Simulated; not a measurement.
**MgZnInC6N6: one candidate of a structure search**

Where does this trial cell of MgZnInC6N6 go when cell and atoms are let free?

Computed with an electronic-structure code (DFT PBE, scalar-relativistic, plane waves, PAW, unless a step's input says otherwise).

**1. The system as given**

It takes space group F-43m (No. 216, cubic). The conventional cell has a = 10.369 Å, b = 10.369 Å, c = 10.369 Å, α = 90.00°, β = 90.00°, γ = 90.00°. Around Mg (site symmetry -43m) lie 12 N at 3.70 Å and 12 C at 3.73 Å. Zn (site symmetry -43m) has 6 C at 1.92 Å in its first shell of neighbours. In (site symmetry -43m) has 6 N at 2.10 Å in its first shell of neighbours. Around C (site symmetry 2mm) lie 1 N at 1.17 Å and 1 Zn at 1.92 Å. N (site symmetry 2mm) is surrounded by 1 C at 1.17 Å.

As a file:

```xyz
15
Lattice="0.0000 5.1845 5.1845 5.1845 0.0000 5.1845 5.1845 5.1845 0.0000" Properties=species:S:1:pos:R:3 pbc="T T T"
Mg    7.7767    7.7767    7.7767
Zn    0.0000    0.0000    0.0000
In    5.1845    5.1845    5.1845
C     1.9170    5.1845    5.1845
C     5.1845    5.1845    1.9170
C     5.1845    8.4520    5.1845
C     8.4520    5.1845    5.1845
C     5.1845    5.1845    8.4520
C     5.1845    1.9170    5.1845
N     3.0870    5.1845    5.1845
N     5.1845    5.1845    3.0870
N     5.1845    7.2820    5.1845
N     7.2820    5.1845    5.1845
N     5.1845    5.1845    7.2820
N     5.1845    3.0870    5.1845
```

A structure generator made this guess: cyanide-bridged rock-salt net of two metals, 1 guest cations a cell (F-43m, No. 216). Its size is a rough estimate.

**2. A first look at the guess**

input.yaml

```yaml
crystal:
  lattice:
    - [0.0, 5.1845, 5.1845]
    - [5.1845, 0.0, 5.1845]
    - [5.1845, 5.1845, 0.0]
  atoms:
    - { symbol: Mg, position: [0.75, 0.75, 0.75] }
    - { symbol: Zn, position: [0.0, 0.0, 0.0] }
    - { symbol: In, position: [0.5, 0.5, 0.5] }
    - { symbol: C, position: [0.815122, 0.184878, 0.184878] }
    - { symbol: C, position: [0.184878, 0.184878, 0.815122] }
    - { symbol: C, position: [0.815122, 0.184878, 0.815122] }
    - { symbol: C, position: [0.184878, 0.815122, 0.815122] }
    - { symbol: C, position: [0.815122, 0.815122, 0.184878] }
    - { symbol: C, position: [0.184878, 0.815122, 0.184878] }
    - { symbol: "N", position: [0.70228566, 0.29771434, 0.29771434] }
    - { symbol: "N", position: [0.29771434, 0.29771434, 0.70228566] }
    - { symbol: "N", position: [0.70228566, 0.29771434, 0.70228566] }
    - { symbol: "N", position: [0.29771434, 0.70228566, 0.70228566] }
    - { symbol: "N", position: [0.70228566, 0.70228566, 0.29771434] }
    - { symbol: "N", position: [0.29771434, 0.70228566, 0.29771434] }
basis:
  ecutwfc: 420
kpoints:
  mp_grid: { grid: [4, 4, 4] }
hamiltonian:
  xc: pbe
scf:
  occupations: { method: gaussian, width: 0.1 }
  lower_state_search: "off"
output:
  forces: true
  stress: true
  eigenvalues: true
```

Command:

```console
dft run input.yaml --threads 1 --pin off --max-ram 2560MiB --backend cpu --events-out ev --progress --plain --runs-dir out
```

The program printed (excerpt; [...] marks lines left out):

```text
Warning: RAYON_NUM_THREADS=1 ignored (pool sized by the plan → 1); use --threads N
[...]
Pseudopotentials: kind: paw
Pseudopotential: Mg, paw, valence charge 10, recommended cutoff 420 eV (normal), Mg.paw
Pseudopotential: Zn, paw, valence charge 12, recommended cutoff 420 eV (normal), Zn.paw
Pseudopotential: In, paw, valence charge 13, recommended cutoff 420 eV (normal), In.paw
Pseudopotential: C, paw, valence charge 4, recommended cutoff 420 eV (normal), C.paw
Pseudopotential: N, paw, valence charge 5, recommended cutoff 420 eV (normal), N.paw
Functional definition: PBE
[...]
Crystal: 15 atoms, lattice volume = 278.709 Å³
[...]
Entropy (-TS):   -0.052619 eV (-3.508 meV/atom)
Fermi energy:    2.220805 eV
[...]
--- Forces (eV/Å), atoms counted from 1 ---
  atom   1  Mg     0.00000000     0.00000000     0.00000000
  atom   2  Zn     0.00000000    -0.00000000     0.00000000
  atom   3  In    -0.00000000     0.00000000     0.00000000
  atom   4  C      3.52078662     0.00000000    -0.00000000
  atom   5  C     -0.00000000     0.00000000     3.52078662
  atom   6  C      0.00000000    -3.52078662    -0.00000000
  atom   7  C     -3.52078662    -0.00000000    -0.00000000
  atom   8  C      0.00000000    -0.00000000    -3.52078662
[...]
--- Stress (GPa, compression-positive) ---
       12.941225       0.000000      -0.000000
        0.000000      12.941225       0.000000
       -0.000000       0.000000      12.941225
  P = ⅓ Tr σ = 12.9412 GPa (129.412 kbar)
--- Band table (eV; the first three rows and the last of 8) ---
[...]
```

Wall time 11 s (1 thread of Intel Xeon Platinum 8488C (Sapphire Rapids), shared host); peak memory 0.58 GiB.

From the probe: pressure 12.9 GPa, largest force 3.52 eV/Å, gap on this mesh none (metal). A guess like this is first relaxed loosely on the coarse mesh.

**3. Spin check on a coarse mesh**

input.yaml

```yaml
crystal:
  lattice:
    - [0.0, 5.1845, 5.1845]
    - [5.1845, 0.0, 5.1845]
    - [5.1845, 5.1845, 0.0]
  atoms:
    - { symbol: Mg, position: [0.75, 0.75, 0.75] }
    - { symbol: Zn, position: [0.0, 0.0, 0.0] }
    - { symbol: In, position: [0.5, 0.5, 0.5] }
    - { symbol: C, position: [0.815122, 0.184878, 0.184878], spin: 1.0 }
    - { symbol: C, position: [0.184878, 0.184878, 0.815122], spin: 1.0 }
    - { symbol: C, position: [0.815122, 0.184878, 0.815122], spin: 1.0 }
    - { symbol: C, position: [0.184878, 0.815122, 0.815122], spin: 1.0 }
    - { symbol: C, position: [0.815122, 0.815122, 0.184878], spin: 1.0 }
    - { symbol: C, position: [0.184878, 0.815122, 0.184878], spin: 1.0 }
    - { symbol: "N", position: [0.70228566, 0.29771434, 0.29771434], spin: 1.0 }
    - { symbol: "N", position: [0.29771434, 0.29771434, 0.70228566], spin: 1.0 }
    - { symbol: "N", position: [0.70228566, 0.29771434, 0.70228566], spin: 1.0 }
    - { symbol: "N", position: [0.29771434, 0.70228566, 0.70228566], spin: 1.0 }
    - { symbol: "N", position: [0.70228566, 0.70228566, 0.29771434], spin: 1.0 }
    - { symbol: "N", position: [0.29771434, 0.70228566, 0.29771434], spin: 1.0 }
basis:
  ecutwfc: 420
kpoints:
  mp_grid: { grid: [4, 4, 4] }
hamiltonian:
  xc: pbe
scf:
  occupations: { method: gaussian, width: 0.1 }
  lower_state_search: "off"
output:
  forces: true
  stress: true
  eigenvalues: true
  populations: true
magnetization:
  spin_polarized: true
```

Command:

```console
dft run input.yaml --threads 1 --pin off --max-ram 2560MiB --backend cpu --events-out ev --progress --plain --runs-dir out
```

The program printed:

```text
[... 60 lines left out ...]
SCF 1 converged in 22 iterations: F = -14638.797343 eV  dr2 = 1.07e-9
SCF converged after 22 iterations
Magnetization: 0.8595 μB (44.9298 up, 44.0702 down)
Absolute magnetization: 0.8640 μB (∫|ρ↑−ρ↓|, with the PAW one-centre terms)
Spin contamination: 0.0526 ħ² per cell (⟨S²⟩ above its minimum at these occupations)
Per-site moments (μB) at R_I (Å): [(0.5643379209793155, 1.5259321010290054), (0.002017086075923352, 0.790762492575), (0.00027404317875748984, 0.8652187535227498), (0.0010885380054473563, 0.48262500390225027), (0.0010885380054473457, 0.48262500390225027), (0.0010885380054473236, 0.48262500390225), (0.0010885380054473407, 0.48262500390225), (0.0010885380054473307, 0.48262500390225), (0.0010885380054473435, 0.48262500390225027), (0.004532305096263475, 0.48262500390225027), (0.004532305096263454, 0.48262500390225027), (0.004532305096263471, 0.48262500390225), (0.0045323050962633995, 0.48262500390225), (0.004532305096263398, 0.48262500390225), (0.004532305096263463, 0.48262500390225027)]
Free energy (F): -14638.797343 eV
Harris-Foulkes:  -14638.797343 eV  (|F-HF|=9.17e-10)
Internal energy: -14638.777051 eV  (E = F + TS)
E sigma→0 (E₀):  -14638.787197 eV
Entropy (-TS):   -0.020292 eV (-1.353 meV/atom)
Fermi energy:    2.359612 eV
--- Per-component energies (eV) ---
  E_band       = -873.836967
  E_kinetic    = 1754.058443
  E_local      = -10121.465321  (includes V_loc(G=0)·N_el)
  E_nonlocal   = 1542.213638
  E_hartree    = 3912.398185
  E_xc         = -1015.848048
  E_vxc        = -983.708235  (∫ρ·V_xc dr)
  E_paw        = -7640.060579  (= ΣΔE_a)
  E_vpaw       = -889.730677  (= ΣTr[D̂ρ^β])
  E_aug_tail   = 0.000311  (compensation charges beyond the density's cutoff)
  E_ewald      = -3070.073681
  E_smearing   = -0.020292  (= −TS)
  E_closure    = 0.000000  (closes the sum)
  Σ components = -14638.797343   (vs F -14638.797343, Δ=0.00e0)
--- Forces (eV/Å), atoms counted from 1 ---
  atom   1  Mg    -0.00000000     0.00000000    -0.00000000
  atom   2  Zn     0.00000000    -0.00000000    -0.00000000
  atom   3  In    -0.00000000     0.00000000     0.00000000
  atom   4  C      3.54912392     0.00000000    -0.00000000
  atom   5  C      0.00000000     0.00000000     3.54912392
  atom   6  C      0.00000000    -3.54912392    -0.00000000
  atom   7  C     -3.54912392    -0.00000000    -0.00000000
  atom   8  C      0.00000000    -0.00000000    -3.54912392
  atom   9  C     -0.00000000     3.54912392     0.00000000
  atom  10  N     -1.53615870    -0.00000000     0.00000000
  atom  11  N      0.00000000    -0.00000000    -1.53615870
  atom  12  N     -0.00000000     1.53615870     0.00000000
  atom  13  N      1.53615870     0.00000000     0.00000000
  atom  14  N     -0.00000000     0.00000000     1.53615870
  atom  15  N      0.00000000    -1.53615870    -0.00000000
  max |Σ_I F_I| component: 1.10e-15 eV/Å
--- Stress (GPa, compression-positive) ---
       13.166913       0.000000      -0.000000
        0.000000      13.166913       0.000000
       -0.000000       0.000000      13.166913
  P = ⅓ Tr σ = 13.1669 GPa (131.669 kbar)
--- Band table (eV; the first three rows and the last of 16) ---
  k-point 0 ↑: bands = ["-75.1225", "-41.8878", "-41.8878", "-41.8878", "-15.9853", "-15.7012", "-15.7012", "-15.6723", "-15.6723", "-15.6723", "-12.0742", "-12.0742", "-11.6223", "-11.6223", "-11.6223", "-8.4082", "-6.2212", "-5.7150", "-5.7150", "-5.7150", "-5.4741", "-5.4741", "-4.1960", "-4.1960", "-4.1960", "-2.8852", "-2.8852", "-2.8852", "-2.3862", "-2.3862", "-2.2622", "-2.2622", "-2.2622", "-1.6622", "-1.6622", "-1.6622", "-1.5273", "-1.5273", "-1.5273", "-1.0690", "-1.0690", "-1.0690", "1.0963", "2.3054", "2.3054", "4.9062", "4.9062", "4.9062", "6.1783", "6.1783", "6.1783", "6.3980", "6.3980", "6.3980", "7.0325", "7.0325", "7.0325", "7.2142", "8.1788", "8.7815", "8.7815", "8.7815", "9.1885", "9.1885", "10.8563", "10.8563"]
  k-point 1 ↑: bands = ["-75.1225", "-41.8878", "-41.8878", "-41.8878", "-15.9496", "-15.7226", "-15.7226", "-15.7132", "-15.6498", "-15.6498", "-12.0789", "-12.0789", "-11.6222", "-11.6222", "-11.6222", "-8.2159", "-6.9022", "-5.8135", "-5.8135", "-5.1634", "-5.1634", "-5.0575", "-4.1855", "-4.1832", "-4.1832", "-3.5870", "-3.5870", "-3.2334", "-2.2517", "-2.2517", "-2.1073", "-1.9858", "-1.9858", "-1.7276", "-1.7276", "-1.5902", "-1.5657", "-1.4390", "-1.4390", "-1.1574", "-0.9597", "-0.9597", "1.3367", "2.2164", "2.2164", "4.9164", "5.0746", "5.0746", "5.7079", "6.1205", "6.1205", "6.2924", "6.4458", "6.4458", "6.9753", "6.9753", "7.2313", "7.6434", "8.3199", "8.3608", "8.3608", "8.5769", "9.3205", "9.3205", "10.1902", "11.0756"]
  k-point 2 ↑: bands = ["-75.1225", "-41.8878", "-41.8878", "-41.8878", "-15.8932", "-15.7749", "-15.7351", "-15.7351", "-15.6364", "-15.6364", "-12.0835", "-12.0835", "-11.6222", "-11.6221", "-11.6221", "-7.7506", "-7.5985", "-5.8594", "-5.8594", "-4.6456", "-4.6456", "-4.5805", "-4.3280", "-4.3280", "-4.1539", "-4.1539", "-4.1132", "-3.6614", "-2.1887", "-2.1887", "-2.0117", "-1.9020", "-1.9020", "-1.7536", "-1.7536", "-1.6012", "-1.4608", "-1.4546", "-1.4546", "-1.3036", "-0.7488", "-0.7488", "1.6085", "2.1141", "2.1141", "4.8098", "5.2936", "5.2936", "5.4165", "6.0612", "6.0612", "6.1913", "6.3211", "6.3211", "7.2591", "7.2591", "7.5218", "7.7611", "7.7611", "8.2107", "8.2790", "8.4624", "9.3708", "9.4066", "9.4066", "10.8969"]
  k-point 7 ↓: bands = ["-75.0002", "-41.7584", "-41.7584", "-41.7584", "-15.8586", "-15.8021", "-15.7083", "-15.6626", "-15.6624", "-15.6394", "-12.1012", "-12.0792", "-11.6219", "-11.6219", "-11.6217", "-7.7133", "-7.4110", "-5.7097", "-5.5924", "-5.5861", "-5.3322", "-4.6041", "-4.1882", "-4.1641", "-4.1522", "-4.0754", "-3.4395", "-3.3736", "-2.1030", "-2.0829", "-2.0767", "-2.0727", "-1.8666", "-1.7652", "-1.6758", "-1.6396", "-1.5976", "-1.4671", "-1.3343", "-0.9995", "-0.9693", "-0.9671", "2.0536", "2.1973", "2.7548", "5.2300", "5.2824", "5.7121", "6.0721", "6.2114", "6.3201", "6.5595", "6.5611", "6.5697", "6.8270", "6.8726", "7.1155", "7.5365", "8.1744", "8.2405", "8.3767", "8.5766", "9.8791", "10.0455", "10.5286", "10.9813"]
--- Löwdin populations: 15 sites ---
  site symbol       q [e]    m [muB]
     0     Mg      9.1531     0.7946
     1     Zn     10.3388     0.0013
     2     In     12.0643     0.0061
     3      C      4.2059     0.0002
     4      C      4.2059     0.0002
     5      C      4.2059     0.0002
     6      C      4.2059     0.0002
     7      C      4.2059     0.0002
     8      C      4.2059     0.0002
     9      N      5.2540     0.0082
    10      N      5.2540     0.0082
    11      N      5.2540     0.0082
    12      N      5.2540     0.0082
    13      N      5.2540     0.0082
    14      N      5.2540     0.0082
  spilling = 0.007691 (of n_electrons = 89.000000)
```

Wall time 38 s (1 thread of Intel Xeon Platinum 8488C (Sapphire Rapids), shared host); peak memory 0.69 GiB.

Per atom:

| atom | moment in the atom's sphere (μB) | Löwdin electrons |
| --- | --- | --- |
| Mg1 | 0.56 | 9.15 |
| Zn2 | 0.00 | 10.34 |
| In3 | 0.00 | 12.06 |
| C4 | 0.00 | 4.21 |
| C5 | 0.00 | 4.21 |
| C6 | 0.00 | 4.21 |
| C7 | 0.00 | 4.21 |
| C8 | 0.00 | 4.21 |
| C9 | 0.00 | 4.21 |
| N10 | 0.00 | 5.25 |
| N11 | 0.00 | 5.25 |
| N12 | 0.00 | 5.25 |
| N13 | 0.00 | 5.25 |
| N14 | 0.00 | 5.25 |
| N15 | 0.00 | 5.25 |

The Löwdin counts miss 0.68 of the 89 electrons, which the atomic orbitals do not span, so they are no charges.

The same cell is solved with trial moments on C and N. The workflow keeps spin only above 0.25 μB on a site, so spin is kept from here on.

[end of part 1 of 3]
